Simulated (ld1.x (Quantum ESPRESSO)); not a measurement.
**Pseudopotential generation for zirconium: PAW, LDA (PW92)**

Task: generate the file, and judge it by its errors in other configurations, its logarithmic derivatives, its ghosts and its cutoff.

Method: ld1.x (Quantum ESPRESSO) 7.5, LDA (PW92), scalar-relativistic.

## 1. Settings

The settings as typed:

```
element                 : zirconium (Zr, Z = 40)
type                    : PAW
frozen core             : [Kr]
valence charge          : 4
reference configuration : 4d2 5s2 5p0
partial waves           : 5s (bound): rcut 2.65, rcutus 3.35 bohr; 5s channel at 4.6 Ry: rcut 2.65, rcutus 3.35 bohr; 5p (bound, empty): rcut 2.80, rcutus 3.65 bohr; 5p channel at 4.1 Ry: rcut 2.80, rcutus 3.65 bohr; 4d (bound): rcut 1.85, rcutus 2.60 bohr; 4d channel at 0.15 Ry: rcut 1.85, rcutus 2.60 bohr
local potential         : all-electron potential smoothed inside 1.58 bohr (lloc = -1)
core correction         : Bessel-smoothed model core, default radius (core density twice the valence density)
augmentation charge     : BG, radius 1.90 bohr
```

The outer shells as boxes (Hund's rule for the drawing; the calculation is spin-unpolarised):

```
[Kr] core
4d [↑ ][↑ ][  ][  ][  ]
5s [↑↓]
5p [  ][  ][  ]
```

## 2. Generation

Zr.in reads:

```
 &input
   title='Zr', zed=40., rel=1, dft='PW', iswitch=3,
   config='[Kr] 4d2 5s2 5p0',
   nld=3, rlderiv=3.95, eminld=-2.0, emaxld=5.0, deld=0.02
 /
 &inputp
   pseudotype=3, lpaw=.true., tm=.true., lloc=-1, rcloc=1.58,
   nlcc=.true., new_core_ps=.true.,
   which_augfun='BG', rmatch_augfun=1.90,
   file_pseudopw='Zr.UPF', file_wfcaegen='ae.wfc', file_wfcncgen='nc.wfc', file_beta='beta', file_chi='chi', file_wfcusgen='us.wfc'
 /
6
5S  1  0   2.00   0.00  2.65  3.35  0.0
5S  1  0   0.00   4.60  2.65  3.35  0.0
5P  2  1   0.00   0.00  2.80  3.65  0.0
5P  2  1   0.00   4.10  2.80  3.65  0.0
4D  3  2   2.00   0.00  1.85  2.60  0.0
4D  3  2   0.00   0.15  1.85  2.60  0.0
 &test
   configts(1)='4d2 5s2 5p0'
 /
```

Run with:

```console
$ ld1.x < Zr.in > Zr.out
```

The output, Zr.out (without the banner and most projector matrices):

```text
     Program LD1 v.7.5
     --------------------------- All-electron run ----------------------------

     Zr
     scalar relativistic calculation

     atomic number is 40.00
     dft =PW   lsd =0 sic =0 latt =0  beta=0.20 tr2=1.0E-14
     Exchange-correlation= PW
                           (   1   4   0   0   0   0   0)
     mesh =1225 r(mesh) = 100.59681 a.u. xmin = -7.00 dx = 0.01250
     1 Ry =  13.60569312 eV, c = 137.03599908

     n l     nl                  e(Ry)          e(Ha)          e(eV)
     1 0     1S 1( 2.00)     -1308.2102      -654.1051    -17799.1068
     2 0     2S 1( 2.00)      -181.3056       -90.6528     -2466.7888
     2 1     2P 1( 6.00)      -161.8104       -80.9052     -2201.5425
     3 0     3S 1( 2.00)       -29.6663       -14.8332      -403.6310
     3 1     3P 1( 6.00)       -23.3162       -11.6581      -317.2332
     4 0     4S 1( 2.00)        -4.0070        -2.0035       -54.5181
     4 1     4P 1( 6.00)        -2.3891        -1.1945       -32.5053
     3 2     3D 1(10.00)       -12.8578        -6.4289      -174.9399
     4 2     4D 1( 2.00)        -0.2745        -0.1373        -3.7348
     5 0     5S 1( 2.00)        -0.3373        -0.1686        -4.5890
     5 1     5P 1( 0.00)        -0.1137        -0.0568        -1.5468

     final scf error:  5.0E-15 reached in  39 iterations

     Etot =   -7189.194867 Ry,   -3594.597433 Ha,  -97813.979155 eV

     Ekin =    7389.820771 Ry,    3694.910386 Ha,  100543.633645 eV
     Encl =  -17318.651260 Ry,   -8659.325630 Ha, -235632.254344 eV
     Eh   =    2959.453707 Ry,    1479.726853 Ha,   40265.418949 eV
     Exc  =    -219.818085 Ry,    -109.909042 Ha,   -2990.777405 eV

     normalization and overlap integrals

     s(1S/1S) =  1.000000  <r> =   0.0371  <r2> =    0.0019  r(max) =   0.0241
     s(2S/2S) =  1.000000  <r> =   0.1628  <r2> =    0.0312  r(max) =   0.1368
     s(2P/2P) =  1.000000  <r> =   0.1418  <r2> =    0.0246  r(max) =   0.1093
     s(3S/3S) =  1.000000  <r> =   0.4594  <r2> =    0.2420  r(max) =   0.4111
     s(3P/3P) =  1.000000  <r> =   0.4628  <r2> =    0.2497  r(max) =   0.4010
     s(4S/4S) =  1.000000  <r> =   1.2117  <r2> =    1.6672  r(max) =   1.0764
     s(4P/4P) =  1.000000  <r> =   1.3688  <r2> =    2.1547  r(max) =   1.1748
     s(3D/3D) =  1.000000  <r> =   0.4528  <r2> =    0.2482  r(max) =   0.3451
     s(4D/4D) =  1.000000  <r> =   2.2959  <r2> =    6.6010  r(max) =   1.6058
     s(5S/5S) =  1.000000  <r> =   3.6949  <r2> =   15.5984  r(max) =   3.1147
     s(5P/5P) =  1.000000  <r> =   5.0707  <r2> =   29.8276  r(max) =   4.1521

     ------------------------ End of All-electron run ------------------------

     --------------------- Generating PAW atomic setup --------------------

      Generating local potential from pseudized AE potential:
      Matching radius rcloc =   1.5800

      Local pseudo, rcloc= 1.586 Estimated cut-off energy=     9.84 Ry

      Computing core charge for nlcc:

       r > 1.99 : true rho core
      Core charge pseudized with two Bessel functions
      Integrated core pseudo-charge :   9.72
      Wfc-us  5S rcutus= 3.357  Estimated cut-off energy=     4.05 Ry
      Wfc-us  5S rcutus= 3.357  Estimated cut-off energy=     5.54 Ry
      Wfc-us  5P rcutus= 3.619  Estimated cut-off energy=     5.56 Ry
      Wfc-us  5P rcutus= 3.619  Estimated cut-off energy=     6.83 Ry
      Wfc-us  4D rcutus= 2.615  Estimated cut-off energy=    16.86 Ry
      Wfc-us  4D rcutus= 2.615  Estimated cut-off energy=    19.79 Ry

     Required augmentation: BG   radius:    1.900000
     Message from routine us2paw:
     WARNING: using Bloechl style augmentation functions is not a good idea, as analytical overlap are not implemented in pwscf: use BESSEL or GAUSS instead.
     Message from routine us2paw:
     WARNING: using Bloechl style augmentation functions is not a good idea, as analytical overlap are not implemented in pwscf: use BESSEL or GAUSS instead.
     Message from routine us2paw:
     WARNING: using Bloechl style augmentation functions is not a good idea, as analytical overlap are not implemented in pwscf: use BESSEL or GAUSS instead.
     Message from routine us2paw:
     WARNING: using Bloechl style augmentation functions is not a good idea, as analytical overlap are not implemented in pwscf: use BESSEL or GAUSS instead.
     [... 1 repeated line left out ...]
     WARNING: using Bloechl style augmentation functions is not a good idea, as analytical overlap are not implemented in pwscf: use BESSEL or GAUSS instead.
     [... 1 repeated line left out ...]
     WARNING: using Bloechl style augmentation functions is not a good idea, as analytical overlap are not implemented in pwscf: use BESSEL or GAUSS instead.
     [... 1 repeated line left out ...]
     WARNING: using Bloechl style augmentation functions is not a good idea, as analytical overlap are not implemented in pwscf: use BESSEL or GAUSS instead.
     [... 1 repeated line left out ...]
     WARNING: using Bloechl style augmentation functions is not a good idea, as analytical overlap are not implemented in pwscf: use BESSEL or GAUSS instead.
     [... 1 repeated line left out ...]
     WARNING: using Bloechl style augmentation functions is not a good idea, as analytical overlap are not implemented in pwscf: use BESSEL or GAUSS instead.
     [... 1 repeated line left out ...]
     WARNING: using Bloechl style augmentation functions is not a good idea, as analytical overlap are not implemented in pwscf: use BESSEL or GAUSS instead.
     [... 1 repeated line left out ...]
     WARNING: using Bloechl style augmentation functions is not a good idea, as analytical overlap are not implemented in pwscf: use BESSEL or GAUSS instead.
     [... 1 repeated line left out ...]
     WARNING: using Bloechl style augmentation functions is not a good idea, as analytical overlap are not implemented in pwscf: use BESSEL or GAUSS instead.
     [... 1 repeated line left out ...]
     WARNING: using Bloechl style augmentation functions is not a good idea, as analytical overlap are not implemented in pwscf: use BESSEL or GAUSS instead.
     [... 1 repeated line left out ...]
     WARNING: using Bloechl style augmentation functions is not a good idea, as analytical overlap are not implemented in pwscf: use BESSEL or GAUSS instead.
     [... 1 repeated line left out ...]
     WARNING: using Bloechl style augmentation functions is not a good idea, as analytical overlap are not implemented in pwscf: use BESSEL or GAUSS instead.
     [... 1 repeated line left out ...]
     WARNING: using Bloechl style augmentation functions is not a good idea, as analytical overlap are not implemented in pwscf: use BESSEL or GAUSS instead.
     [... 1 repeated line left out ...]
     WARNING: using Bloechl style augmentation functions is not a good idea, as analytical overlap are not implemented in pwscf: use BESSEL or GAUSS instead.
     [... 1 repeated line left out ...]
     WARNING: using Bloechl style augmentation functions is not a good idea, as analytical overlap are not implemented in pwscf: use BESSEL or GAUSS instead.
     [... 1 repeated line left out ...]
     WARNING: using Bloechl style augmentation functions is not a good idea, as analytical overlap are not implemented in pwscf: use BESSEL or GAUSS instead.
     [... 1 repeated line left out ...]
     WARNING: using Bloechl style augmentation functions is not a good idea, as analytical overlap are not implemented in pwscf: use BESSEL or GAUSS instead.
     [... 1 repeated line left out ...]
     WARNING: using Bloechl style augmentation functions is not a good idea, as analytical overlap are not implemented in pwscf: use BESSEL or GAUSS instead.
     [... 1 repeated line left out ...]
     WARNING: using Bloechl style augmentation functions is not a good idea, as analytical overlap are not implemented in pwscf: use BESSEL or GAUSS instead.
     [... 1 repeated line left out ...]
     WARNING: using Bloechl style augmentation functions is not a good idea, as analytical overlap are not implemented in pwscf: use BESSEL or GAUSS instead.
     [... 1 repeated line left out ...]
     WARNING: using Bloechl style augmentation functions is not a good idea, as analytical overlap are not implemented in pwscf: use BESSEL or GAUSS instead.
     [... 1 repeated line left out ...]
     WARNING: using Bloechl style augmentation functions is not a good idea, as analytical overlap are not implemented in pwscf: use BESSEL or GAUSS instead.
     [... 1 repeated line left out ...]
     WARNING: using Bloechl style augmentation functions is not a good idea, as analytical overlap are not implemented in pwscf: use BESSEL or GAUSS instead.
     Gaussians generated with zeta:     8.571027

     Estimated PAW energy = -222.609353 Ryd

     The PAW screened D coefficients
     1.07761     5.08280     0.00000     0.00000     0.00000     0.00000
     5.08280    27.57354     0.00000     0.00000     0.00000     0.00000
     0.00000     0.00000     0.17164     0.58785     0.00000     0.00000
     0.00000     0.00000     0.58785     2.29817     0.00000     0.00000
     0.00000     0.00000     0.00000     0.00000    -0.10458    -0.04486
     0.00000     0.00000     0.00000     0.00000    -0.04486    -0.01001

     The PAW descreened D coefficients (US)
    -1.40149    -7.37895     0.00000     0.00000     0.00000     0.00000
    -7.37895   -38.64281     0.00000     0.00000     0.00000     0.00000
     0.00000     0.00000    -0.18067    -1.61582     0.00000     0.00000
     0.00000     0.00000    -1.61582    -9.31210     0.00000     0.00000
     0.00000     0.00000     0.00000     0.00000     2.92435     2.10056
     0.00000     0.00000     0.00000     0.00000     2.10056     1.50694

     ------------------- End of pseudopotential generation -------------------

     [... the all-electron block is printed once more ...]


     Computing logarithmic derivative in   3.97446
     Computing logarithmic derivative in   3.97446
     Computing the partial wave expansion
     R is outside the sphere for l=    0 j= 0.00
     R is outside the sphere for l=    0 j= 0.00
     R is outside the sphere for l=    1 j= 0.00
     R is outside the sphere for l=    1 j= 0.00
     R is outside the sphere for l=    2 j= 0.00
     R is outside the sphere for l=    2 j= 0.00

     ---------------------- Testing the pseudopotential ----------------------

     Zr
     scalar relativistic calculation

     atomic number is 40.00   valence charge is  4.00
     dft = SLA  PW   NOGX NOGC   lsd =0 sic =0 latt =0  beta=0.20 tr2=1.0E-14
     mesh =1225 r(mesh) = 100.59681 xmin = -7.00 dx = 0.01250

     n l     nl             e AE (Ry)        e PS (Ry)    De AE-PS (Ry)
     3 2     4D   1( 2.00)       -0.27451       -0.27451        0.00000
     1 0     5S   1( 2.00)       -0.33729       -0.33729        0.00000
     2 1     5P   1( 0.00)       -0.11369       -0.11369        0.00000

     eps = 1.8E-15  iter =  3

     Etot =   -7189.194867 Ry,   -3594.597433 Ha,  -97813.979155 eV
     Etotps =  -222.609355 Ry,    -111.304678 Ha,   -3028.754572 eV

     Ekin =      15.975706 Ry,       7.987853 Ha,     217.360559 eV
     Encl =     -23.638361 Ry,     -11.819181 Ha,    -321.616288 eV
     Ehrt =       4.871384 Ry,       2.435692 Ha,      66.278549 eV
     Ecxc =    -219.818084 Ry,    -109.909042 Ha,   -2990.777392 eV
     (Ecc =     -11.699807 Ry,      -5.849903 Ha,    -159.183979 eV)

     ---------------------- End of pseudopotential test ----------------------
```

It took 1.6 s on 1 thread of Neoverse-V1, shared host. (Generation and the later configuration tests together.)

All-electron and pseudo partial waves u(r) = r·R(r), from the program's wave files:

```csv
r (bohr),5p AE,5p PS
0.182,0.0161,0.0025
0.365,0.1148,0.0100
0.548,0.0033,0.0224
0.730,-0.1242,0.0392
0.912,-0.1927,0.0601
1.095,-0.1993,0.0848
1.277,-0.1616,0.1124
1.460,-0.0982,0.1428
1.642,-0.0236,0.1748
1.825,0.0537,0.2083
2.007,0.1273,0.2421
2.190,0.1952,0.2760
2.372,0.2552,0.3089
2.555,0.3075,0.3407
2.738,0.3518,0.3705
2.920,0.3885,0.3977
3.102,0.4182,0.4219
3.285,0.4417,0.4427
3.468,0.4594,0.4595
3.650,0.4719,0.4719
3.832,0.4799,0.4799
4.015,0.4839,0.4839
4.198,0.4843,0.4843
4.380,0.4818,0.4818
4.562,0.4766,0.4766
4.745,0.4693,0.4693
```

## 3. Configuration tests

Zr.test.in reads:

```
 &input
   title='Zr', zed=40., rel=1, dft='PW', iswitch=2,
   config='[Kr] 4d2 5s2 5p0'
 /
 &test
   file_pseudo='Zr.UPF', nconf=10,
   configts(1)='4d2 5s2 5p0',
   configts(2)='4d2 5s1 5p0',
   configts(3)='4d2 5s0 5p0',
   configts(4)='4d1 5s0 5p0',
   configts(5)='4d3 5s1 5p0',
   configts(6)='4d1 5s2 5p0',
   configts(7)='4d2 5s1 5p1',
   configts(8)='4d2 5s0 5p1',
   configts(9)='4d2 5s2 5p0', lsdts(9)=1,
   configts(10)='4d2 5s1 5p0', lsdts(10)=1
 /
```

Run with:

```console
$ ld1.x < Zr.test.in > Zr.test.out
```

Zr.test.out, the pseudopotential blocks:

```text
     ---------------------- Testing the pseudopotential ----------------------

     Zr
     scalar relativistic calculation

     atomic number is 40.00   valence charge is  4.00
     dft =SLA  PW   NOGX NOGC   lsd =0 sic =0 latt =0  beta=0.20 tr2=1.0E-14
     mesh =1225 r(mesh) = 100.59681 xmin = -7.00 dx = 0.01250

     n l     nl             e AE (Ry)        e PS (Ry)    De AE-PS (Ry)
     3 2     4D   1( 2.00)       -0.27451       -0.27451        0.00000
     1 0     5S   1( 2.00)       -0.33729       -0.33729        0.00000
     2 1     5P   1( 0.00)       -0.11369       -0.11369        0.00000

     eps = 1.8E-15  iter =  3

     Etot =   -7189.194867 Ry,   -3594.597433 Ha,  -97813.979158 eV
     Etotps =  -222.609355 Ry,    -111.304678 Ha,   -3028.754572 eV

     Ekin =      15.975706 Ry,       7.987853 Ha,     217.360559 eV
     Encl =     -23.638361 Ry,     -11.819181 Ha,    -321.616288 eV
     Ehrt =       4.871384 Ry,       2.435692 Ha,      66.278549 eV
     Ecxc =    -219.818084 Ry,    -109.909042 Ha,   -2990.777392 eV
     (Ecc =     -11.699807 Ry,      -5.849903 Ha,    -159.183979 eV)

     ---------------------- End of pseudopotential test ----------------------

     ---------------------- Testing the pseudopotential ----------------------

     Zr
     scalar relativistic calculation

     atomic number is 40.00   valence charge is  4.00
     dft =SLA  PW   NOGX NOGC   lsd =0 sic =0 latt =0  beta=0.20 tr2=1.0E-14
     mesh =1225 r(mesh) = 100.59681 xmin = -7.00 dx = 0.01250

     n l     nl             e AE (Ry)        e PS (Ry)    De AE-PS (Ry)
     3 2     4D   1( 2.00)       -0.74861       -0.75009        0.00148
     1 0     5S   1( 1.00)       -0.75089       -0.75106        0.00016
     2 1     5P   1( 0.00)       -0.47292       -0.47309        0.00017

     eps = 1.2E-15  iter =  9

     Etot =   -7188.655016 Ry,   -3594.327508 Ha,  -97806.634111 eV
     Etotps =  -222.069396 Ry,    -111.034698 Ha,   -3021.408050 eV
     dEtot_ae =       0.539851 Ry
     dEtot_ps =       0.539959 Ry,   Delta E=      -0.000108 Ry

     Ekin =      15.333604 Ry,       7.666802 Ha,     208.624317 eV
     Encl =     -21.132147 Ry,     -10.566074 Ha,    -287.517512 eV
     Ehrt =       3.208005 Ry,       1.604003 Ha,      43.647138 eV
     Ecxc =    -219.478858 Ry,    -109.739429 Ha,   -2986.161993 eV
     (Ecc =     -11.699807 Ry,      -5.849903 Ha,    -159.183979 eV)

     ---------------------- End of pseudopotential test ----------------------

     ---------------------- Testing the pseudopotential ----------------------

     Zr
     scalar relativistic calculation

     atomic number is 40.00   valence charge is  4.00
     dft =SLA  PW   NOGX NOGC   lsd =0 sic =0 latt =0  beta=0.20 tr2=1.0E-14
     mesh =1225 r(mesh) = 100.59681 xmin = -7.00 dx = 0.01250

     n l     nl             e AE (Ry)        e PS (Ry)    De AE-PS (Ry)
     3 2     4D   1( 2.00)       -1.28705       -1.29474        0.00769  !
     1 0     5S   1( 0.00)       -1.19564       -1.19768        0.00204
     2 1     5P   1( 0.00)       -0.86299       -0.86519        0.00220

     eps = 3.4E-15  iter = 10

     Etot =   -7187.682291 Ry,   -3593.841146 Ha,  -97793.399520 eV
     Etotps =  -221.095723 Ry,    -110.547862 Ha,   -3008.160558 eV
     dEtot_ae =       1.512575 Ry
     dEtot_ps =       1.513632 Ry,   Delta E=      -0.001057 Ry

     Ekin =      13.872810 Ry,       6.936405 Ha,     188.749198 eV
     Encl =     -17.687190 Ry,      -8.843595 Ha,    -240.646483 eV
     Ehrt =       1.811266 Ry,       0.905633 Ha,      24.643526 eV
     Ecxc =    -219.092609 Ry,    -109.546304 Ha,   -2980.906800 eV
     (Ecc =     -11.699807 Ry,      -5.849903 Ha,    -159.183979 eV)

     ---------------------- End of pseudopotential test ----------------------

     ---------------------- Testing the pseudopotential ----------------------

     Zr
     scalar relativistic calculation

     atomic number is 40.00   valence charge is  4.00
     dft =SLA  PW   NOGX NOGC   lsd =0 sic =0 latt =0  beta=0.20 tr2=1.0E-14
     mesh =1225 r(mesh) = 100.59681 xmin = -7.00 dx = 0.01250

     n l     nl             e AE (Ry)        e PS (Ry)    De AE-PS (Ry)
     3 2     4D   1( 1.00)       -2.08577       -2.13823        0.05247  !
     1 0     5S   1( 0.00)       -1.79152       -1.81536        0.02384  !
     2 1     5P   1( 0.00)       -1.38883       -1.41533        0.02650  !

     eps = 6.4E-15  iter =  5

     Etot =   -7186.005071 Ry,   -3593.002535 Ha,  -97770.579771 eV
     Etotps =  -219.391343 Ry,    -109.695671 Ha,   -2984.971284 eV
     dEtot_ae =       3.189796 Ry
     dEtot_ps =       3.218012 Ry,   Delta E=      -0.028216 Ry

     Ekin =       8.395168 Ry,       4.197584 Ha,     114.222081 eV
     Encl =     -10.219984 Ry,      -5.109992 Ha,    -139.049964 eV
     Ehrt =       0.499648 Ry,       0.249824 Ha,       6.798054 eV
     Ecxc =    -218.066175 Ry,    -109.033087 Ha,   -2966.941455 eV
     (Ecc =     -11.699807 Ry,      -5.849903 Ha,    -159.183979 eV)

     ---------------------- End of pseudopotential test ----------------------
```


Energies count from the reference configuration 4d2 5s2 5p0; the error is all-electron less pseudo.

| valence configuration | charge | ΔE all-electron (eV) | error AE − PS (meV) |
| --- | --- | --- | --- |
| 4d2 5s1 5p0 | +1 | 7.345 | -1.5 |
| 4d2 5s0 5p0 | +2 | 20.580 | -14 |
| 4d1 5s0 5p0 | +3 | 43.399 | -384 |

## 4. Logarithmic derivatives

Taken from the files of the generation run. The phase is arctan(r·u′/u) with u = r·R, unwrapped, with energies in Ry. A pole is an energy at which the radial function vanishes at the test radius. The pseudo phase is shifted by a multiple of π to meet the all-electron one at the reference energy. Levels narrower than the energy grid can be missing from the poles. Left out: s, p, where the overlap operator is not positive , so their phases aren't trusted. The last column is the largest difference on the grid between −1 and +1 Ry.

| channel | radius (bohr) | reference (Ry) | poles AE | poles PS | window around the reference with phases within 0.05 rad (Ry) | largest difference near zero (rad) |
| --- | --- | --- | --- | --- | --- | --- |
| d | 3.97 | -0.27 | -0.15, 2.18 | -0.15, 2.18 | the whole range | 0.001 |

Phases (rad) along the scan:

```csv
E (Ry),d AE,d PS
-2.00,1.389,1.389
-1.52,1.360,1.360
-1.04,1.307,1.307
-0.56,1.122,1.122
-0.08,-1.669,-1.669
0.40,-2.004,-2.004
0.88,-3.352,-3.353
1.36,-4.454,-4.454
1.84,-4.645,-4.645
2.32,-4.735,-4.735
2.80,-4.811,-4.812
3.28,-4.931,-4.930
3.76,-5.412,-5.402
4.24,-7.380,-7.368
4.72,-7.687,-7.683
```

## 5. Cutoff and ghost test in a Bessel basis

This step uses the generator's waves and projectors in a separate script. Basis: spherical Bessel functions vanishing at 20 bohr, q² up to the cutoff; potential fixed at the reference.

No cutoffs are read. The overlap operator is not positive in s, p (lowest eigenvalue -0.096), so the test is not defined there. The ghost test is not conclusive.

## 6. Summary of results

```
                                                quantity                                         value
                                                 cutoffs                                not determined
                                            bound ghosts                                not determined
                            largest test error (AE − PS)  -384 meV, for 4d1 5s0 5p0 (6 tests unsolved)
largest phase difference near zero energy, channels read                                     0.001 rad
         lowest eigenvalue of the overlap (Bessel basis)                                    -0.096 (s)
```

In words: The overlap operator is not positive definite in s, p, so a plane-wave run would break down once the basis is large enough. The worst unpolarised test, 4d1 5s0 5p0, is off by 384 meV on 43.4 eV; by total energies transferability rates as poor. The test run broke off, so later configurations gave nothing; the verdict rests on few tests. No cutoffs are read. Ghosts could not be judged. Near zero energy the phases of the channels with partial waves that could be evaluated agree within 0.001 rad.
